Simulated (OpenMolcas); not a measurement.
# One shape, several levels: CH5Sb (SMILES [CH3][SbH2])

We compute a comparison of 6 runs (HF/STO-3G, HF/def2-SVP, PBE0/def2-SVP, PBE0/def2-SVPD, B3LYP/def2-TZVP, PBE/def2-TZVP) of CH5Sb. 

Program for the calculation: OpenMolcas 26.06.

5 further runs of the same task are left out: 5 set aside as unsound or not needed.

**1. The structure to begin with**

CH5Sb has 7 atoms, charge 0, and is taken as a singlet. As SMILES, `[CH3][SbH2]`. The shape is that of a PBE0-D4/def2-TZVP optimisation.

Bond lengths: C1–Sb2 2.162 Å, C1–H3 1.090 Å, C1–H4 1.090 Å, C1–H5 1.088 Å, Sb2–H6 1.711 Å, Sb2–H7 1.711 Å. Angles: C1–Sb2–H6 94.2°, C1–Sb2–H7 94.2°, Sb2–C1–H3 108.7°, Sb2–C1–H4 108.7°, Sb2–C1–H5 111.0°, H6–Sb2–H7 91.2°, H3–C1–H4 108.9°, H3–C1–H5 109.8°, H4–C1–H5 109.7°.

**2. Energy and gradient at HF/STO-3G (run 1)**

run.inp reads:

```
&GATEWAY
BasLib=$CurrDir
Coord
7
angstrom
C       -0.610500      -0.478700      -0.404800
Sb       0.668300       0.179800       1.208900
H       -0.439300      -1.541500      -0.574800
H       -1.649200      -0.331800      -0.109300
H       -0.405800       0.077200      -1.317100
H        0.411600       1.843100       0.900200
H        2.086100       0.183800       0.251100
Basis=STO-3G
Group=NoSym
&SEWARD
&SCF
Thresholds=1e-10 1e-07 1e-07 1e-05
PrOrbitals=0
&ALASKA
```

The basis set STO-3G is read from a file made from the Basis Set Exchange's data (not shown).

Run with:

```sh
$ export MOLCAS_MEM=1860
$ pymolcas run.inp > run.log
```

Output:

```text
--- Start Module: gateway ---
[...]
--- Stop Module: gateway /rc=_RC_ALL_IS_WELL_ ---
[...]
      Basis functions           37
[...]
--- Start Module: scf ---
[...]
       Convergence after   9 Iterations
[...]
::    Total SCF energy                              -6291.6680688433
[...]
      Total spin, S                                     0.0000000000
[...]
      Total electronic charge=   62.000000
      Total            charge=   -0.000000
[...]
      Dipole Moment (debye):
      Origin of the operator (angstrom)=    0.5327    0.1176    1.0181
                   X= -5.7439E-02               Y=  1.9730E-01               Z= -6.5322E-01           Total=  6.8478E-01
      Quadrupole Moment (debye*angstrom):
[...]
--- Stop Module: scf /rc=_RC_ALL_IS_WELL_ ---
--- Start Module: alaska ---
[...]
 *              Molecular gradients               *
 **************************************************
  Irreducible representation: a
 ------------------------------------------------------------------------------------------
                              X                       Y                       Z
 ------------------------------------------------------------------------------------------
  C1               -6.86308204801200E-03   -9.42688463912766E-04   -1.53856888735895E-02
  SB2              -1.32910296208149E-02   -2.57239064449519E-02    3.13659200157481E-02
  H3                4.48936153578165E-03   -7.56127454362421E-03    3.09806621184183E-03
  H4               -5.63545892072170E-03    2.55976804424168E-03    6.97065699491739E-03
  H5                3.48278379446362E-03    4.75113925720505E-03   -3.28830047917439E-03
  H6               -2.17584638453650E-03    2.44427200722352E-02   -7.08829789878784E-03
  H7                1.99932716438234E-02    2.47424207879338E-03   -1.56723559710192E-02
 ------------------------------------------------------------------------------------------
--- Stop Module: alaska /rc=_RC_ALL_IS_WELL_ ---
[...]
```

It took 2.2 s on 1 thread of Arm Neoverse V2, shared host; peak memory 0.37 GiB.

**3. Energy and forces at HF/def2-SVP (core potential) (run 2)**

calc.inp reads:

```
&GATEWAY
  BASLIB=$CurrDir
  BASISSET
  C.def2-SVP....
  C1 -0.610500 -0.478700 -0.404800 angstrom
  End of Basis
  BASISSET
  Sb.def2-SVP....
  Sb2 0.668300 0.179800 1.208900 angstrom
  End of Basis
  BASISSET
  H.def2-SVP....
  H3 -0.439300 -1.541500 -0.574800 angstrom
  H4 -1.649200 -0.331800 -0.109300 angstrom
  H5 -0.405800 0.077200 -1.317100 angstrom
  H6 0.411600 1.843100 0.900200 angstrom
  H7 2.086100 0.183800 0.251100 angstrom
  End of Basis

&SEWARD

&SCF
  THRESHOLDS=1e-10 1e-07 1e-07 1e-05
  PRORBITALS=1 1

&ALASKA
```

The basis set def2-SVP is read from a file made from the Basis Set Exchange's data (not shown).

Run with:

```sh
$ export MOLCAS_MEM=1860
$ pymolcas calc.inp > calc.log
```

Output:

```text
--- Start Module: gateway ---
[...]
--- Stop Module: gateway /rc=_RC_ALL_IS_WELL_ ---
[...]
      Basis functions           65
[...]
--- Start Module: scf ---
[...]
       Convergence after  12 Iterations
[...]
::    Total SCF energy                               -279.9770478213
[...]
      Total spin, S                                     0.0000000000
[...]
      Total electronic charge=   34.000000
      Total            charge=   -0.000000
[...]
      Dipole Moment (debye):
      Origin of the operator (angstrom)=    0.5327    0.1176    1.0181
                   X= -5.0874E-01               Y= -3.7256E-01               Z= -3.6077E-01           Total=  7.2648E-01
      Quadrupole Moment (debye*angstrom):
[...]
--- Stop Module: scf /rc=_RC_ALL_IS_WELL_ ---
[...]
--- Start Module: alaska ---
[...]
 *              Molecular gradients               *
 **************************************************
  Irreducible representation: a
 ------------------------------------------------------------------------------------------
                              X                       Y                       Z
 ------------------------------------------------------------------------------------------
  C1                2.47238944681660E-03    2.21001470944149E-03    6.99841056937878E-04
  SB2              -4.90269486323713E-03   -5.83229674345281E-03    2.18380920184913E-03
  H3                8.30912299942699E-04   -1.16973052780356E-04    9.00300568429158E-04
  H4                2.60183607674769E-04    4.56016879862742E-04    1.10620453029342E-03
  H5                3.72096945371991E-04    3.47866769880412E-04    4.45150972239183E-05
  H6                3.25844401106279E-04    1.62423428202274E-03   -2.40698113030735E-03
  H7                6.41268162307362E-04    1.31113715502852E-03   -2.52768932439729E-03
 ------------------------------------------------------------------------------------------
--- Stop Module: alaska /rc=_RC_ALL_IS_WELL_ ---
[...]
```

Wall time 3.9 s (1 thread of Arm Neoverse V2, shared host); peak memory 0.4 GiB.

Runs 3 to 4 aren't shown in full; the table further down has their settings and results.

**4. Energy and forces at B3LYP/def2-TZVP (core potential) (run 5)**

mol.inp reads:

```
&gateway
 baslib=$CurrDir
 coord
 7
 angstrom
 C       -0.610500      -0.478700      -0.404800
 Sb       0.668300       0.179800       1.208900
 H       -0.439300      -1.541500      -0.574800
 H       -1.649200      -0.331800      -0.109300
 H       -0.405800       0.077200      -1.317100
 H        0.411600       1.843100       0.900200
 H        2.086100       0.183800       0.251100
 basis=def2-TZVP
 group=NoSym

&seward
 gridinput
 Grid=UltraFine
 End of Grid

&scf
 ksdft=B3LYP
 thresholds=1e-10 1e-07 1e-07 1e-05
 prorbitals=1 1

&alaska
```

The basis set def2-TZVP is read from a file made from the Basis Set Exchange's data (not shown).

Run with:

```sh
$ export MOLCAS_MEM=1860
$ pymolcas mol.inp > mol.log
```

Output:

```text
--- Start Module: gateway ---
[...]
--- Stop Module: gateway /rc=_RC_ALL_IS_WELL_ ---
[...]
      Basis functions          111
[...]
--- Start Module: scf ---
[...]
       Convergence after  13 Iterations
[...]
::    Total KS-DFT energy                            -281.4525397906
[...]
      Total spin, S                                     0.0000000000
[...]
      Total electronic charge=   34.000000
      Total            charge=   -0.000000
[...]
      Dipole Moment (debye):
      Origin of the operator (angstrom)=    0.5327    0.1176    1.0181
                   X= -5.2898E-01               Y= -4.3505E-01               Z= -2.5277E-01           Total=  7.3005E-01
      Quadrupole Moment (debye*angstrom):
[...]
--- Stop Module: scf /rc=_RC_ALL_IS_WELL_ ---
[...]
--- Start Module: alaska ---
[...]
 *              Molecular gradients               *
 **************************************************
  Irreducible representation: a
 ------------------------------------------------------------------------------------------
                              X                       Y                       Z
 ------------------------------------------------------------------------------------------
  C1                3.43524257132355E-03    1.77428687294734E-03    4.29268011750850E-03
  SB2              -2.40344159363381E-03   -2.12023340857154E-04   -5.67201869125533E-03
  H3                2.93634804491294E-04   -5.66332319900997E-04    1.78609545131159E-04
  H4               -4.57996115170278E-04    1.80594467150241E-04    4.66371337770943E-04
  H5                4.26397911401588E-04    5.56655135389938E-04   -3.77526250790350E-04
  H6                2.49818676013480E-04   -1.76039742976020E-03    2.10796953913350E-04
  H7               -1.54365625439734E-03    2.72166150331737E-05    9.01086987690647E-04
 ------------------------------------------------------------------------------------------
--- Stop Module: alaska /rc=_RC_ALL_IS_WELL_ ---
[...]
```

It took 48 s on 1 thread of Arm Neoverse V2, shared host; peak memory 0.66 GiB.

**5. Energy and gradient at PBE/def2-TZVP (core potential) (run 6)**

mol.xyz reads:

```xyz
7

C     -0.610500    -0.478700    -0.404800
Sb     0.668300     0.179800     1.208900
H     -0.439300    -1.541500    -0.574800
H     -1.649200    -0.331800    -0.109300
H     -0.405800     0.077200    -1.317100
H      0.411600     1.843100     0.900200
H      2.086100     0.183800     0.251100
```

job.inp reads:

```
&GATEWAY
  BasLib = $CurrDir
  Coord = mol.xyz
  Basis = def2-TZVP
  Group = NoSym

&SEWARD
  GridInput
  Grid=UltraFine
  End of Grid

&SCF
  KSDFT = PBE
  Thresholds = 1e-10 1e-07 1e-07 1e-05
  PrOrbitals = 1 1

&ALASKA
```

The basis set def2-TZVP is read from a file made from the Basis Set Exchange's data (not shown).

Run with:

```sh
$ export MOLCAS_MEM=1860
$ pymolcas job.inp > job.log
```

Output:

```text
--- Start Module: gateway ---
[...]
--- Stop Module: gateway /rc=_RC_ALL_IS_WELL_ ---
[...]
      Basis functions          111
[...]
--- Start Module: scf ---
[...]
       Convergence after  14 Iterations
[...]
::    Total KS-DFT energy                            -281.2915197929
[...]
      Total spin, S                                     0.0000000000
[...]
      Total electronic charge=   34.000000
      Total            charge=   -0.000000
[...]
      Dipole Moment (debye):
      Origin of the operator (angstrom)=    0.5327    0.1176    1.0181
                   X= -5.3564E-01               Y= -4.0581E-01               Z= -3.4447E-01           Total=  7.5515E-01
      Quadrupole Moment (debye*angstrom):
[...]
--- Stop Module: scf /rc=_RC_ALL_IS_WELL_ ---
[...]
--- Start Module: alaska ---
[...]
 *              Molecular gradients               *
 **************************************************
  Irreducible representation: a
 ------------------------------------------------------------------------------------------
                              X                       Y                       Z
 ------------------------------------------------------------------------------------------
  C1                7.01843918344824E-04    6.45242782901789E-05    1.62298558755847E-03
  SB2              -5.65746739620288E-04    2.94035140124584E-03   -8.98558934680693E-03
  H3               -7.34267162585595E-04    4.40091997870784E-03    6.83207502712335E-04
  H4                4.27699920410518E-03   -6.14643410119076E-04   -1.24413640813259E-03
  H5               -6.76395137978070E-04   -2.20390404353576E-03    3.92699523461637E-03
  H6                4.50992336393674E-04   -4.23318748865320E-03    1.24406233365881E-03
  H7               -3.45342641866520E-03   -3.54060715962035E-04    2.75247509629351E-03
 ------------------------------------------------------------------------------------------
--- Stop Module: alaska /rc=_RC_ALL_IS_WELL_ ---
[...]
```

Run time: 49 s. Hardware: 1 thread of Arm Neoverse V2, shared host; peak memory 0.66 GiB.

**6. Overview of the runs**

| run | level | integration grid | energy (Eh) | dipole moment (D) | HOMO energy (eV) | LUMO energy (eV) | wall time |
| --- | --- | --- | --- | --- | --- | --- | --- |
| 1 | HF/STO-3G | – | -6291.668069 | 0.68 | -6.56 | 9.20 | 2.2 s |
| 2 | HF/def2-SVP (core potential) | – | -279.977048 | 0.73 | -9.22 | 3.02 | 3.9 s |
| 3 | PBE0/def2-SVP (core potential) | UltraFine | -281.258380 | 0.73 | -6.96 | 0.12 | 19 s |
| 4 | PBE0/def2-SVPD (core potential) | UltraFine | -281.260803 | 0.73 | -6.99 | -0.24 | 35 s |
| 5 | B3LYP/def2-TZVP (core potential) | UltraFine | -281.452540 | 0.73 | -6.88 | -0.46 | 48 s |
| 6 | PBE/def2-TZVP (core potential) | UltraFine | -281.291520 | 0.76 | -6.03 | -0.94 | 49 s |

**7. Results**

| quantity | value |
| --- | --- |
| run 6: total energy | -281.29152 Eh |
| run 6: dipole moment | 0.76 D |
| run 6: HOMO energy | -6.03 eV |
| run 6: LUMO energy | -0.94 eV |
| run 6: HOMO–LUMO gap | 5.09 eV |
| run 6: largest force on an atom | 0.487 eV/Å |

In words: The dipole moment (its size) runs from 0.68 D (HF/STO-3G) to 0.76 D (PBE/def2-TZVP). The two ends differ in method and basis and core potential. The HOMO–LUMO gap runs from 5.09 eV (PBE/def2-TZVP) to 15.76 eV (HF/STO-3G). Totals of different functionals can't be ranked against each other. Some runs of one species differ in core potentials or relativity; totals across that change don't compare. In run 1 the basis is minimal, so the values are rough. In run 1 relativity is left out where basis or elements ask for it. All runs together took 2.6 min, the longest 49 s.
